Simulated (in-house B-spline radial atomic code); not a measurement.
**Ce²¹⁺: ionisation energy by several methods**

How far do functionals differ on the ionisation energy of Ce²¹⁺? Each run solves Ce²¹⁺ and then the next ion ([Ar] 3d10 4s2 4p6).

The numbers are computed with in-house B-spline radial atomic code version 1 (Dirac-Coulomb, several functionals; spherical all-electron atom at the radial basis limit), except any that are marked as measured or tabulated.

## Step 1: Starting point

```
element       : cerium (Z = 58)
charge        : +21
electrons     : 37
configuration : [Kr] 4d1
nucleus       : Fermi, rms radius 4.877 fm
```

Outer shells as boxes (Hund's rule):

[Kr] 4d1
```
[Kr] core
4d [↑ ][  ][  ][  ][  ]
```

The boxes only draw the filling; these runs are spin-restricted and spherical.

## Step 2: BP86

Settings, as recorded:

```ini
Z = 58
electrons = 37.0
configuration = [Kr] 4d1
hamiltonian = dirac
method = b88,p86
spin_polarised = False
nucleus = fermi
rms_radius = 4.8771
mass_number = 140
atomic_mass = 139.905448433
speed_of_light = 137.035999084
```

The program writes no log. Results of the run, from its result record (rounded, main fields):

```text
{
  "status": "converged",
  "scf [iteration, energy, orbital gradient]": [
    [1, -8623.9388986, 3.68],
    [2, -8674.67026567, 1.22],
    [3, -8680.33490918, 0.409],
    [4, -8681.01227699, 0.134],
    [5, -8681.08750348, 0.0474],
    [6, -8681.09762433, 0.000781],
    [7, -8681.09762761, 1.56e-05],
    [8, -8681.09762761, 4.29e-07]
  ],
  "energy [hartree]": {"total": -8681.09762761, "kinetic": 9327.31785163, "nuclear": -20351.2976748, "coulomb": 2533.39368498, "xc": -190.511489442},
  "breit [hartree]": {"gaunt": 8.200891, "retardation": -0.8510433, "frequency_dependence": -0.09342098},
  "qed [hartree]": {"self_energy": 5.685581, "uehling": -0.8381018, "wichmann_kroll": 0.02243047},
  "recoil [hartree]": 0.02276525,
  "total_with_corrections [hartree]": -8668.94852632,
  "orbitals [hartree, bohr; first row names the columns]": [
    ["name", "occ", "eps", "<r>", "<r^2>", "<1/r>", "r_max", "density_at_nucleus", "small_component", "breit_shift", "self_energy", "hyperfine_A/g_I (MHz)"],
    ["1s1/2", 2.0, -1500.1849, 0.024573, 0.00082081, 63.344, 0.015738, 156350.0, 0.046092, 4.036, 2.3535, 64373000.0],
    ["2s1/2", 2.0, -258.08055, 0.10466, 0.01298, 14.945, 0.089186, 19547.0, 0.010022, 0.4895, 0.30973, 7743500.0],
    ["2p1/2", 2.0, -244.93307, 0.087874, 0.0095163, 14.924, 0.067959, 665.63, 0.010057, 0.75985, 0.0064827, 2439500.0],
    ["2p3/2", 4.0, -228.49684, 0.094062, 0.010772, 13.519, 0.073206, "-", 0.0094539, 0.54942, 0.03088, 346110.0],
    ["3s1/2", 2.0, -71.43116, 0.27631, 0.0873, 5.4331, 0.25381, 4101.5, 0.0031158, 0.10186, 0.067251, 1615800.0],
    ["3p1/2", 2.0, -65.888149, 0.26577, 0.082025, 5.3489, 0.2404, 153.57, 0.0030584, 0.1502, 0.0030233, 496200.0],
    ["3p3/2", 4.0, -62.599459, 0.27758, 0.089248, 4.999, 0.25162, "-", 0.0028945, 0.10799, 0.0075318, 70392.0],
    ["3d3/2", 4.0, -52.987343, 0.24798, 0.072379, 4.8693, 0.20165, "-", 0.0027759, 0.084521, -0.0005814, 34850.0],
    ["3d5/2", 6.0, -52.273871, 0.25167, 0.0744, 4.7804, 0.20481, "-", 0.0027281, 0.066143, 0.0013325, 14179.0],
    ["4s1/2", 2.0, -28.624197, 0.59284, 0.3946, 2.4314, 0.57085, 1114.6, 0.0011307, 0.027393, 0.018237, 438570.0],
    ["4p1/2", 2.0, -26.449118, 0.59944, 0.40596, 2.3563, 0.57436, 41.572, 0.001082, 0.038761, 0.00079368, 130780.0],
    ["4p3/2", 4.0, -25.578982, 0.61865, 0.43205, 2.2493, 0.5943, "-", 0.0010386, 0.027876, 0.001999, 18831.0],
    ["4d3/2", 0.4, -21.960635, 0.62744, 0.44959, 2.1132, 0.59338, "-", 0.00093887, 0.019351, -0.00011917, 8623.3],
    ["4d5/2", 0.6, -21.783743, 0.63301, 0.45738, 2.088, 0.59915, "-", 0.0009277, 0.014477, 0.00035311, 3527.1]
  ],
  "sum_r [bohr^k]": {"-1": 350.8911, "1": 10.99683, "2": 5.304864},
  "density_at_nucleus [bohr^-3]": 363952.1,
  "ionisation_energy [hartree]": 22.5153404,
  "ionisation_energy_with_corrections [hartree]": 22.5103875
}
```

Run time: 0.83 s. Hardware: 1 thread, shared host.

The run also solves the next ion with the same method; the record keeps the difference, ionisation_energy.

## Step 3: LDA (PW92)

The settings differ from step 2 so:

```diff
@@ -4,3 +4,3 @@
 hamiltonian = dirac
-method = b88,p86
+method = lda,pw
 spin_polarised = False
```

Results of the run:

```text
{
  "status": "converged",
  "scf [iteration, energy, orbital gradient]": [
    [1, -8616.11130981, 3.65],
    [2, -8666.42859396, 1.26],
    [3, -8672.2300272, 0.417],
    [4, -8672.91456015, 0.134],
    [5, -8672.98867634, 0.0492],
    [6, -8672.99909483, 0.000802],
    [7, -8672.99909819, 1.54e-05],
    [8, -8672.99909819, 5.29e-07]
  ],
  "energy [hartree]": {"total": -8672.99909819, "kinetic": 9316.21185786, "nuclear": -20339.3797085, "coulomb": 2532.4904854, "xc": -182.321732944},
  "breit [hartree]": {"gaunt": 8.189008, "retardation": -0.8504516, "frequency_dependence": -0.09321798},
  "qed [hartree]": {"self_energy": 5.67125, "uehling": -0.8358109, "wichmann_kroll": 0.02237523},
  "recoil [hartree]": 0.02273559,
  "total_with_corrections [hartree]": -8660.87320978,
  "orbitals [hartree, bohr; first row names the columns]": [
    ["name", "occ", "eps", "<r>"],
    ["1s1/2", 2.0, -1498.4332, 0.024594],
    ["2s1/2", 2.0, -257.85398, 0.10475],
    ["2p1/2", 2.0, -244.81311, 0.087919],
    ["2p3/2", 4.0, -228.40562, 0.094104],
    ["3s1/2", 2.0, -71.351076, 0.27668],
    ["3p1/2", 2.0, -65.846257, 0.266],
    ["3p3/2", 4.0, -62.56274, 0.27785],
    ["3d3/2", 4.0, -52.984795, 0.24807],
    ["3d5/2", 6.0, -52.271461, 0.25176],
    ["4s1/2", 2.0, -28.600474, 0.593],
    ["4p1/2", 2.0, -26.440934, 0.59937],
    ["4p3/2", 4.0, -25.56604, 0.61884],
    ["4d3/2", 0.4, -21.966353, 0.62733],
    ["4d5/2", 0.6, -21.788568, 0.63296]
  ],
  "sum_r [bohr^k]": {"-1": 350.6856, "1": 11.00133, "2": 5.310285},
  "ionisation_energy [hartree]": 22.5217234,
  "ionisation_energy_with_corrections [hartree]": 22.5167815
}
```

Run time: 0.59 s. Hardware: 1 thread, shared host.

## Step 4: LDA (VWN5)

The settings differ from step 3 so:

```diff
@@ -4,3 +4,3 @@
 hamiltonian = dirac
-method = lda,pw
+method = lda,vwn
 spin_polarised = False
```

Results of the run:

```text
{
  "status": "converged",
  "scf [iteration, energy, orbital gradient]": [
    [1, -8616.12807578, 3.65],
    [2, -8666.44536163, 1.26],
    [3, -8672.24674281, 0.417],
    [4, -8672.93127221, 0.134],
    [5, -8673.00538872, 0.0492],
    [6, -8673.01580708, 0.000802],
    [7, -8673.01581044, 1.54e-05],
    [8, -8673.01581044, 5.29e-07]
  ],
  "energy [hartree]": {"total": -8673.01581044, "kinetic": 9316.21004643, "nuclear": -20339.3780799, "coulomb": 2532.49066481, "xc": -182.338441777},
  "breit [hartree]": {"gaunt": 8.189005, "retardation": -0.8504512, "frequency_dependence": -0.09321795},
  "qed [hartree]": {"self_energy": 5.671249, "uehling": -0.8358108, "wichmann_kroll": 0.02237523},
  "recoil [hartree]": 0.02273566,
  "total_with_corrections [hartree]": -8660.88992475,
  "orbitals [hartree, bohr; first row names the columns]": [
    ["name", "occ", "eps", "<r>"],
    ["1s1/2", 2.0, -1498.4334, 0.024594],
    ["2s1/2", 2.0, -257.85435, 0.10475],
    ["2p1/2", 2.0, -244.81346, 0.087919],
    ["2p3/2", 4.0, -228.40598, 0.094105],
    ["3s1/2", 2.0, -71.351539, 0.27668],
    ["3p1/2", 2.0, -65.846715, 0.266],
    ["3p3/2", 4.0, -62.563203, 0.27785],
    ["3d3/2", 4.0, -52.985249, 0.24807],
    ["3d5/2", 6.0, -52.271917, 0.25176],
    ["4s1/2", 2.0, -28.600968, 0.593],
    ["4p1/2", 2.0, -26.441425, 0.59937],
    ["4p3/2", 4.0, -25.566526, 0.61884],
    ["4d3/2", 0.4, -21.966834, 0.62732],
    ["4d5/2", 0.6, -21.789047, 0.63296]
  ],
  "sum_r [bohr^k]": {"-1": 350.6856, "1": 11.00132, "2": 5.310265},
  "ionisation_energy [hartree]": 22.5222027,
  "ionisation_energy_with_corrections [hartree]": 22.5172608
}
```

It took 0.6 s on 1 thread, shared host.

## Step 5: All methods side by side

| method | rung | total energy (hartree) | ΔSCF (eV) | with Breit, QED, recoil (eV) | −ε highest (eV) | corrected ΔSCF less tabulated (eV) |
| --- | --- | --- | --- | --- | --- | --- |
| LDA (PW92) | LDA | -8672.9991 | 612.85 | 612.71 | 592.90 (4d5/2) | -0.29 |
| LDA (VWN5) | LDA | -8673.0158 | 612.86 | 612.73 | 592.91 (4d5/2) | -0.27 |
| BP86 | GGA | -8681.0976 | 612.67 | 612.54 | 592.77 (4d5/2) | -0.46 |

**Reading.** Against the tabulated ionisation energy, 613 ± 4 eV (tabulated theoretical; NIST Atomic Spectra Database), the best here is LDA (VWN5) (-0.27 eV) and the worst BP86 (-0.46 eV, or 0.075 %). The table's own uncertainty is as large as these misses, so the order means little. Open shells are averaged (over orientations, and over spins where the run is restricted), while tables refer to the lowest levels. For the semilocal functionals minus the highest level recovers only 97 % of their own ΔSCF value, a mark of self-interaction.

Members of this set that are not shown: 1 used exact exchange with fractional occupations of an open shell, which is unsound here.

What each method cost (CPU seconds, one thread, shared host; runs marked * also made radial tables):

| method | CPU time | miss (eV) |
| --- | --- | --- |
| LDA (PW92) | 0.59 s | -0.29 |
| LDA (VWN5) | 0.6 s | -0.27 |
| BP86 | 0.83 s | -0.46 |
